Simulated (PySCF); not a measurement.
# C₇H₁₄N₃+: NMR shifts in solvents

Aim: compute the NMR shifts of C₇H₁₄N₃+ (`Cc1c([NH3+])cnn1C(C)C`), and see what a dielectric continuum does where one was used.

Computed with PySCF 2.14.0, with density-fitted response routines of our own, on a single molecule, in the gas phase or a continuum. Atoms count from 0, in the outputs and in this text.

## 1. Starting geometry

24 atoms, charge 1, multiplicity 1; geometry from: GFN2-xTB. The atoms were then displaced at random by about 0.01 Å, so the start is not that level's minimum.

Bonds of the start (Å): C0–C1 1.47, C1–C2 1.38, C2–N3 1.52, C2–C4 1.40, C4–N5 1.31, N5–N6 1.32, N6–C7 1.45, C7–C8 1.53, C7–C9 1.54, N6–C1 1.33, C0–H10 1.12, C0–H11 1.08, C0–H12 1.05, N3–H13 1.01, N3–H14 1.01, N3–H15 1.01, C4–H16 1.07, C7–H17 1.08, C8–H18 1.08, C8–H19 1.09, C8–H20 1.11, C9–H21 1.08, C9–H22 1.10, C9–H23 1.07.

## 2. Geometry optimisation at PBE0-D3(BJ)/def2-SVP

What the job is given:

```
{"job": {"xc": "PBE0", "basis": "def2-SVP", "d3": "d3bj", "grid": 1, "shake": 0.01, "kind": "geom"}, "charge": 1, "multiplicity": 1}
C      0.933290     0.957230    -1.694300
C      0.838720     0.204670    -0.436390
C      1.845640    -0.319270     0.344530
N      3.344090    -0.228790     0.113870
C      1.228950    -0.959510     1.420240
N     -0.070040    -0.816930     1.302270
N     -0.282550    -0.134320     0.198250
C     -1.650170     0.164420    -0.189170
C     -2.408900    -1.150590    -0.383240
C     -2.321370     0.985930     0.926860
H      0.438470     1.956830    -1.568180
H      0.394050     0.461930    -2.490830
H      1.914840     1.143700    -2.020220
H      3.772580    -0.719570     0.890920
H      3.625290     0.737550     0.101050
H      3.570410    -0.662330    -0.766740
H      1.661500    -1.467790     2.257120
H     -1.642040     0.736170    -1.109640
H     -2.405600    -1.742650     0.518820
H     -1.962960    -1.734960    -1.184570
H     -3.451100    -0.954000    -0.697560
H     -3.337390     1.194020     0.636630
H     -1.779730     1.936350     1.045950
H     -2.320280     0.431540     1.841410
```

Started as:

```console
> OMP_NUM_THREADS=1 python probes_run.py task.json out
```

This one command runs all jobs of the session in turn.

What it wrote:

```text
step   0  E = -438.36036633  max force = 0.060852
step   1  E = -438.37169453  max force = 0.009766
step   2  E = -438.37197540  max force = 0.002405
step   3  E = -438.37198818  max force = 0.003038
step   4  E = -438.37204727  max force = 0.000271
step   5  E = -438.37204836  max force = 0.000460
step   6  E = -438.37205057  max force = 0.000176
optimisation converged
```

Run time: 87 s. Hardware: 1 thread of AMD EPYC 9R45, shared host; peak memory 0.92 GiB.

Relaxation path:

```csv
step,energy from step 0 (eV),largest force component (eV/Å)
0,0.0000,3.1291
1,-0.3083,0.5022
2,-0.3159,0.1237
3,-0.3162,0.1562
4,-0.3179,0.0139
5,-0.3179,0.0237
6,-0.3179,0.0091
```

Distances of close pairs at the start and the end, largest changes first:

```csv
bond,before (Å),after (Å),change (Å)
C2–N3,1.519,1.453,-0.066
C0–H12,1.051,1.099,+0.048
C9–H23,1.069,1.099,+0.030
N3–H14,1.007,1.031,+0.024
N3–H15,1.007,1.031,+0.023
C0–H10,1.122,1.100,-0.022
C9–H21,1.077,1.099,+0.022
C8–H18,1.079,1.099,+0.020
```

The final coordinates are the input of the step that follows.

```csv
at the end point,value
"rotational constants (GHz, main isotopes)","2.401, 0.923, 0.787"
```

## 3. Shielding tensors: PBE0/pcSseg-1 in chloroform

What the job is given:

```
{"job": {"kind": "nmr", "xc": "PBE0", "basis": "pcSseg-1", "solvent": "chloroform", "pop": true}, "charge": 1, "multiplicity": 1}
C      0.361911     1.545384    -0.659043
C      0.345597     0.768488     0.608809
C      1.379948     0.235942     1.372077
N      2.800472     0.329687     1.080723
C      0.788785    -0.407483     2.473553
N     -0.520021    -0.278016     2.393305
N     -0.768355     0.419036     1.289252
C     -2.165842     0.714046     0.934202
C     -2.907184    -0.582182     0.650790
C     -2.808869     1.550138     2.028287
H     -0.109114     2.532207    -0.534927
H     -0.170795     1.017135    -1.464484
H      1.390063     1.718059    -1.007533
H      3.342477    -0.151156     1.810438
H      3.141614     1.301858     1.053597
H      3.056722    -0.111683     0.185335
H      1.250245    -0.945761     3.302350
H     -2.107532     1.308415     0.010211
H     -2.933500    -1.212410     1.551185
H     -2.428271    -1.150093    -0.160325
H     -3.940896    -0.360806     0.350817
H     -3.841716     1.797941     1.746548
H     -2.261699     2.490529     2.189253
H     -2.830237     0.991228     2.974549
```

Method: GIAO PBE0/pcSseg-1 NMR shielding, non-relativistic, IEF-PCM chloroform.

What it wrote:

```text
coarse grid: 19472 points
cycle   1  E = -438.5723596057  dE =  1.754e+00  |g| = 4.912e-01  |ddm| = 4.405e+00
cycle   2  E = -438.5565815609  dE =  1.578e-02  |g| = 5.994e-01  |ddm| = 1.035e+00
cycle   3  E = -438.6325781127  dE = -7.600e-02  |g| = 1.009e-01  |ddm| = 4.994e-01
cycle   4  E = -438.6340940580  dE = -1.516e-03  |g| = 5.269e-02  |ddm| = 1.134e-01
cycle   5  E = -438.6347008674  dE = -6.068e-04  |g| = 7.478e-03  |ddm| = 4.689e-02
cycle   6  E = -438.6347104628  dE = -9.595e-06  |g| = 3.544e-03  |ddm| = 8.541e-03
cycle   7  E = -438.6347133446  dE = -2.882e-06  |g| = 7.992e-04  |ddm| = 3.441e-03
final grid: 186640 points
cycle   8  E = -438.6883569820  dE = -7.088e-05  |g| = 9.414e-03  |ddm| = 5.249e-02
cycle   9  E = -438.6883558506  dE =  1.131e-06  |g| = 9.882e-03  |ddm| = 1.597e-02
cycle  10  E = -438.6883789156  dE = -2.307e-05  |g| = 9.060e-04  |ddm| = 7.605e-03
cycle  11  E = -438.6883790820  dE = -1.664e-07  |g| = 3.546e-04  |ddm| = 9.777e-04
cycle  12  E = -438.6883791040  dE = -2.200e-08  |g| = 1.537e-04  |ddm| = 3.495e-04
cycle  13  E = -438.6883791091  dE = -5.133e-09  |g| = 3.222e-05  |ddm| = 1.588e-04
cycle  14  E = -438.6883791094  dE = -2.231e-10  |g| = 8.186e-06  |ddm| = 3.322e-05
converged SCF energy = -438.6883791094

GIAO shielding tensors (ppm)
atom      isotropic    diamagn.    paramagn.     s11        s22        s33       span
  0 C      175.328     250.023     -74.694    162.902    178.162    184.920     22.018
  1 C       46.837     257.603    -210.766    -12.993     21.477    132.026    145.019
  2 C       73.638     264.985    -191.346     13.784     90.030    117.101    103.317
  3 N      213.454     318.898    -105.444    199.832    213.930    226.600     26.769
  4 C       49.041     251.492    -202.450    -30.012     47.384    129.752    159.764
  5 N      -62.725     323.819    -386.544   -294.106    -87.122    193.052    487.158
  6 N        6.172     340.990    -334.818    -91.003     -8.795    118.313    209.317
  7 C      130.523     242.922    -112.399    102.327    130.455    158.788     56.461
  8 C      161.091     247.998     -86.907    145.521    153.880    183.870     38.349
  9 C      161.349     244.753     -83.404    145.794    154.400    183.852     38.059
 10 H       28.722      29.451      -0.728     23.284     27.626     35.257     11.973
 11 H       28.738      32.331      -3.592     23.355     27.530     35.330     11.976
 12 H       28.872      31.582      -2.711     23.093     28.525     34.997     11.904
 13 H       24.990      25.439      -0.449     17.289     22.216     35.464     18.175
 14 H       25.036      26.829      -1.794     17.854     21.961     35.292     17.439
 15 H       25.036      31.227      -6.191     17.859     21.960     35.289     17.431
 16 H       23.455      30.234      -6.779     20.350     24.286     25.730      5.380
 17 H       26.996      33.647      -6.651     22.246     27.392     31.350      9.104
 18 H       29.359      30.901      -1.542     25.033     28.610     34.435      9.402
 19 H       29.990      32.385      -2.396     25.379     28.517     36.072     10.693
 20 H       29.876      28.953       0.923     25.826     26.845     36.957     11.132
 21 H       29.877      26.391       3.486     25.806     26.895     36.929     11.123
 22 H       29.982      28.526       1.456     25.435     28.378     36.134     10.699
 23 H       29.297      28.678       0.619     24.917     28.577     34.399      9.482
```

It took 30 s on 1 thread of AMD EPYC 9R45, shared host; peak memory 1.3 GiB.

Shifts follow as δ = σ(reference) − σ, with reference shieldings (ppm) from runs at the same level and on the same kind of geometry: ¹H TMS 31.25, ¹³C TMS 185.2, ¹⁵N NH3 267.8. The references are single molecules in the same continuum, so shifts against H2O, NH3, PH3, H3PO4 or CFCl3 are not on the usual liquid scales and can be off by tens of ppm. Atoms listed in one row are averaged.

```csv
atoms,environment,σ (ppm),δ (ppm)
C1,substituted aromatic carbon next to a ring nitrogen,46.8,138.3
C4,aromatic CH next to a ring nitrogen,49.0,136.1
C2,aromatic carbon bearing nitrogen,73.6,111.5
C7,sp3 CH bonded to N,130.5,54.6
"C8, C9",methyl carbon,161.2,23.9
C0,methyl carbon on an aromatic ring,175.3,9.8
H16,hydrogen on an aromatic CH next to a ring nitrogen,23.45,7.79
"H13, H14, H15",hydrogen on an ammonium nitrogen,25.02,6.23
H17,hydrogen on an sp3 CH bonded to N,27.00,4.25
"H10, H11, H12",hydrogen on a methyl carbon on an aromatic ring,28.78,2.47
"H18, H19, H20, H21, H22, H23",hydrogen on a methyl carbon,29.73,1.52
N5,pyridine-type nitrogen of an azole,-62.7,330.5
N6,pyrrole-type ring nitrogen,6.2,261.6
N3,ammonium nitrogen,213.5,54.3
```

Charges from the same density, by scheme (e):

```csv
atoms,Mulliken,IAO,Hirshfeld,ESP fit
C0,-0.15,-0.44,-0.10,-0.49
C1,0.33,0.07,0.05,0.01
C2,-0.30,-0.05,0.00,0.14
N3,-0.27,-0.30,0.04,-0.69
C4,0.24,-0.08,-0.03,-0.11
N5,-0.22,-0.25,-0.13,-0.46
N6,-0.52,0.05,0.06,0.26
C7,-0.11,0.01,0.04,0.32
"C8, C9",-0.22,-0.42,-0.12,-0.47
```

Mayer bond orders: C0–C1 1.13, C1–C2 1.24, C2–N3 0.87, C2–C4 1.32, C4–N5 1.54, N5–N6 1.23, N6–C7 0.85, C7–C8 1.04, C7–C9 1.04, N6–C1 1.07.

Ring of atoms C1, C2, C4, N5, N6: NICS(0) -13.9, NICS(1) -11.4, NICS(1)zz -27.7 ppm (means of both faces).

## 4. Nuclear shieldings: PBE0/pcSseg-1 in dimethylsulfoxide

Settings changed since step 3:

```diff
@@ -1,2 +1,2 @@
-{"job": {"kind": "nmr", "xc": "PBE0", "basis": "pcSseg-1", "solvent": "chloroform", "pop": true}, "charge": 1, "multiplicity": 1}
+{"job": {"kind": "nmr", "xc": "PBE0", "basis": "pcSseg-1", "solvent": "dimethylsulfoxide", "pop": false}, "charge": 1, "multiplicity": 1}
 C      0.361911     1.545384    -0.659043
```

Method: GIAO PBE0/pcSseg-1 NMR shielding, non-relativistic, IEF-PCM dimethylsulfoxide.

What it wrote:

```text
coarse grid: 19472 points
cycle   1  E = -438.5992981599  dE =  1.727e+00  |g| = 4.838e-01  |ddm| = 4.404e+00
cycle   2  E = -438.5841259228  dE =  1.517e-02  |g| = 5.876e-01  |ddm| = 9.362e-01
cycle   3  E = -438.6566385755  dE = -7.251e-02  |g| = 9.586e-02  |ddm| = 4.531e-01
cycle   4  E = -438.6579908193  dE = -1.352e-03  |g| = 5.097e-02  |ddm| = 1.047e-01
cycle   5  E = -438.6585538536  dE = -5.630e-04  |g| = 7.371e-03  |ddm| = 4.259e-02
cycle   6  E = -438.6585627839  dE = -8.930e-06  |g| = 3.788e-03  |ddm| = 8.732e-03
cycle   7  E = -438.6585660071  dE = -3.223e-06  |g| = 1.043e-03  |ddm| = 3.926e-03
final grid: 186640 points
cycle   8  E = -438.7121718883  dE = -7.117e-05  |g| = 9.213e-03  |ddm| = 5.216e-02
cycle   9  E = -438.7121713675  dE =  5.208e-07  |g| = 9.539e-03  |ddm| = 1.551e-02
cycle  10  E = -438.7121930712  dE = -2.170e-05  |g| = 8.317e-04  |ddm| = 7.287e-03
cycle  11  E = -438.7121932156  dE = -1.444e-07  |g| = 2.824e-04  |ddm| = 9.358e-04
cycle  12  E = -438.7121932303  dE = -1.464e-08  |g| = 1.173e-04  |ddm| = 2.698e-04
cycle  13  E = -438.7121932330  dE = -2.772e-09  |g| = 2.861e-05  |ddm| = 1.132e-04
cycle  14  E = -438.7121932332  dE = -1.608e-10  |g| = 7.082e-06  |ddm| = 2.882e-05
converged SCF energy = -438.7121932332

GIAO shielding tensors (ppm)
atom      isotropic    diamagn.    paramagn.     s11        s22        s33       span
  0 C      175.547     250.368     -74.821    162.913    178.437    185.291     22.378
  1 C       45.732     257.547    -211.815    -15.243     20.577    131.861    147.104
  2 C       71.172     263.789    -192.617     11.134     85.194    117.188    106.054
  3 N      213.704     318.369    -104.665    199.633    214.572    226.907     27.275
  4 C       48.376     251.867    -203.491    -30.814     45.645    130.297    161.111
  5 N      -54.297     325.322    -379.620   -275.003    -81.951    194.062    469.065
  6 N        9.422     340.775    -331.353    -86.404     -3.610    118.281    204.685
  7 C      131.300     242.536    -111.236    103.656    130.838    159.406     55.750
  8 C      161.249     248.189     -86.940    145.842    153.800    184.106     38.264
  9 C      161.498     245.118     -83.620    146.091    154.322    184.082     37.992
 10 H       28.795      29.538      -0.743     23.366     27.706     35.313     11.947
 11 H       28.809      32.491      -3.682     23.435     27.608     35.384     11.949
 12 H       28.645      31.372      -2.727     22.806     28.263     34.866     12.060
 13 H       24.842      25.067      -0.226     17.041     22.017     35.467     18.425
 14 H       24.900      26.447      -1.547     17.723     21.762     35.215     17.492
 15 H       24.900      30.879      -5.979     17.728     21.762     35.211     17.483
 16 H       23.439      30.297      -6.858     20.316     24.378     25.622      5.307
 17 H       26.905      33.464      -6.559     22.123     27.242     31.350      9.227
 18 H       29.525      31.157      -1.633     25.221     28.833     34.519      9.299
 19 H       29.953      32.431      -2.478     25.346     28.473     36.039     10.693
 20 H       29.912      29.045       0.868     25.870     26.884     36.983     11.113
 21 H       29.911      26.530       3.381     25.848     26.933     36.952     11.104
 22 H       29.953      28.624       1.329     25.411     28.340     36.106     10.695
 23 H       29.463      28.992       0.471     25.106     28.803     34.481      9.375
```

Wall time 28 s (1 thread of AMD EPYC 9R45, shared host); peak memory 1.3 GiB.

In short: δ C1 139.8, C4 137.1, C2 114.3, C7 54.2, H16 7.80, H13 6.36 ppm (means over like atoms).

[end of part 1 of 2]
